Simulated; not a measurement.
# PaBr2 (fluorite): the equilibrium volume

Aim: the volume at which the pressure of PaBr2 (fluorite) vanishes. The start comes from a prototype table, not from a measured structure.

Program: an electronic-structure code. Level of theory: DFT PBE+U (U_eff = 3 eV on Pa 5f), scalar-relativistic, plane waves, PAW. These are calculated values, not measurements.

1 further run of the same task is left out (it didn't finish).

## Step 1: Starting point

Symmetry: Fm-3m, No. 225, cubic system. The conventional cell has a = 7.756 Å, b = 7.756 Å, c = 7.756 Å, α = 90.00°, β = 90.00°, γ = 90.00°. Pa (site symmetry m-3m) is surrounded by 8 Br at 3.36 Å. Around Br (site symmetry -43m) lie 4 Pa at 3.36 Å.

As a file:

```
CELL_PARAMETERS angstrom
0.00000 3.87781 3.87781
3.87781 0.00000 3.87781
3.87781 3.87781 0.00000
ATOMIC_POSITIONS crystal
Pa 0.00000 0.00000 0.00000
Br 0.25000 0.25000 0.25000
Br 0.75000 0.75000 0.75000
```

The moments start at Pa 2.00 μB.

## Step 2: Seeding the open shells on a coarse mesh

input.yaml reads:

```yaml
crystal:
  lattice:
    - [0.0, 3.8778051142, 3.8778051142]
    - [3.8778051142, 0.0, 3.8778051142]
    - [3.8778051142, 3.8778051142, 0.0]
  atoms:
    - { symbol: Pa, position: [0.0, 0.0, 0.0], spin: 2.0 }
    - { symbol: Br, position: [0.25, 0.25, 0.25] }
    - { symbol: Br, position: [0.75, 0.75, 0.75] }
basis:
  ecutwfc: 420
  ecutrho_ratio: 4
kpoints:
  mp_grid: { grid: [3, 3, 3] }
hamiltonian:
  xc: pbe
  hubbard: { sites: [{ species: Pa, l: f, u_eff: 3.0 }] }
scf:
  occupations: { method: gaussian, width: 0.05 }
output:
  forces: true
  stress: true
  eigenvalues: true
  populations: true
  hubbard: { sites: [{ species: Pa, l: f }] }
magnetization:
  spin_polarized: true
```

Started as:

```bash
$ dft run input.yaml --threads 2 --pin off --max-ram 3072MiB --backend cpu --events-out ev --progress --plain --runs-dir out
```

The runs that follow: The same volume on a finer mesh (PBE+U, 4×4×4 mesh); A step to a new volume (PBE+U, 4×4×4 mesh); A step to a new volume (PBE+U, 4×4×4 mesh); A step to a new volume (PBE+U, 4×4×4 mesh); A step to a new volume (PBE+U, 4×4×4 mesh); The same volume on a finer mesh; A step to a new volume; A step to a new volume.

What does the calculation give? Wanted: volume; pressure; conventional cell; gap on the mesh; spin moments in spheres.

As calculated:

```
               quantity                                                                      value
                 volume                                                             32.815 Å³/atom
               pressure                                                                   0.00 GPa
      conventional cell  a = 7.330 Å, b = 7.330 Å, c = 7.330 Å, α = 90.00°, β = 90.00°, γ = 90.00°
        gap on the mesh                                                               none (metal)
spin moments in spheres                                                                 Pa 2.15 μB
```

What this shows: Over the 9 runs shown the cell moved from 38.87 to 32.82 Å³/atom, a change of -15.6 %, where the pressure is zero within 0.01 GPa. A non-hydrostatic stress of up to 0.2 GPa is left, since the cell's shape wasn't relaxed in this state. Open d and f shells can converge to several self-consistent states; these numbers belong to the ones reached here. Spin–orbit coupling is left out, though the cell holds Pa; in elements this heavy it can shift levels and gaps by tenths of an eV.

Cost: 9 timed runs behind this (PBE+U single point; inputs of 3 atoms) took 4.1 to 33 s of wall time each (median 9.3 s), on 2 threads of Intel Xeon Platinum 8259CL (Skylake/Cascade Lake). The hosts were shared, and the program was a development build.
